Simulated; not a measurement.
# CH7AlN2: the cost of one run

The runs use an electronic-structure code, Gaussian basis; PBE0-D4/def2-TZVP structures, single points in def2-TZVPP, no counterpoise correction.

Levels: SPW92, PBE-D4, BLYP-D4, r2SCAN-D4, B97M-V, PBE0-D4, B3LYP-D4, r2SCAN0-D4, BHLYP-D4, CAM-B3LYP-D4, wB97X-V, wB97M-V, B2PLYP, PBE-QIDH, RPA on PBE, Hartree-Fock, MP2, CCSD, CCSD(T).

Cores are frozen in the correlated methods. B3LYP uses VWN-RPA correlation. B2PLYP carries no dispersion term here.

95 further runs of the same task are left out: 1 that didn't finish, 94 set aside as unsound or not needed.

## 1. Starting geometry

The complex: 13 atoms, charge 0, spin multiplicity 1.

Atoms are counted from 1 here; the program's logs count them from 0.

Bond lengths: Al1–N3 1.773 Å, Al1–N4 1.775 Å, Al1–C6 1.948 Å, H2–H5 0.748 Å, N3–H7 1.006 Å, N3–H8 1.006 Å, N4–H9 1.006 Å, N4–H10 1.007 Å, C6–H11 1.094 Å, C6–H12 1.094 Å, C6–H13 1.094 Å. Angles: N3–Al1–N4 118.3°, N3–Al1–C6 120.9°, N4–Al1–C6 120.8°, Al1–N3–H7 124.0°, Al1–N3–H8 126.0°, H7–N3–H8 109.9°, Al1–N4–H9 126.0°, Al1–N4–H10 124.0°, H9–N4–H10 109.9°, Al1–C6–H11 111.7°, Al1–C6–H12 111.5°, Al1–C6–H13 111.6°, H11–C6–H12 107.2°, H11–C6–H13 107.5°, H12–C6–H13 107.0°.

Geometry (Å):

```mol
CH9AlN2
  3D, bonds by distance, orders not assigned

 13 11  0  0  0  0  0  0  0  0999 V2000
   -0.3764    0.2905   -0.1440 Al  0  0
    1.3197   -0.9943    1.8240 H   0  0
    0.0293    2.0120   -0.0165 N   0  0
   -1.5111   -0.3957    1.0362 N   0  0
    2.0226   -0.8800    1.5936 H   0  0
    0.3773   -0.8130   -1.5615 C   0  0
    0.6674    2.4875   -0.6327 H   0  0
   -0.3306    2.6562    0.6679 H   0  0
   -1.9705    0.1070    1.7774 H   0  0
   -1.8243   -1.3521    1.0254 H   0  0
    0.3769   -1.8729   -1.2925 H   0  0
   -0.1905   -0.7148   -2.4918 H   0  0
    1.4101   -0.5305   -1.7855 H   0  0
  1  3  8  0
  1  4  8  0
  1  6  8  0
  2  5  8  0
  3  7  8  0
  3  8  8  0
  4  9  8  0
  4 10  8  0
  6 11  8  0
  6 12  8  0
  6 13  8  0
M  END
```

Its parts: CH7AlN2 holds atoms 1, 3, 4, 6, 7, 8, 9, 10, 11, 12, 13; H2 holds atoms 2, 5. Each part counts its atoms afresh in its own runs.

## 2. Relaxing CH7AlN2 alone

Contents of relax-a/in.yaml:

```yaml
crystal:
  periodic: [false, false, false]
  atoms:
    - {symbol: Al, position_ang: [-0.376386, 0.290528, -0.144017]}
    - {symbol: N, position_ang: [0.029330, 2.012044, -0.016507]}
    - {symbol: N, position_ang: [-1.511107, -0.395655, 1.036227]}
    - {symbol: C, position_ang: [0.377349, -0.812956, -1.561477]}
    - {symbol: H, position_ang: [0.667391, 2.487523, -0.632677]}
    - {symbol: H, position_ang: [-0.330560, 2.656171, 0.667869]}
    - {symbol: H, position_ang: [-1.970468, 0.107000, 1.777368]}
    - {symbol: H, position_ang: [-1.824320, -1.352133, 1.025383]}
    - {symbol: H, position_ang: [0.376912, -1.872903, -1.292533]}
    - {symbol: H, position_ang: [-0.190523, -0.714830, -2.491841]}
    - {symbol: H, position_ang: [1.410087, -0.530495, -1.785470]}
basis:
  gaussian: {orbitals: def2-TZVP}
hamiltonian: {xc: pbe0, dispersion: d4}
relax: {f_tol: 0.005, max_steps: 200}
```

Started as:

```console
dft run in.yaml --threads 4 --pin off --events-out ev --progress --plain --max-ram 9574MiB
```

**Question.** How long does this run take on 4 threads of AMD EPYC, shared host?

About 43 s.
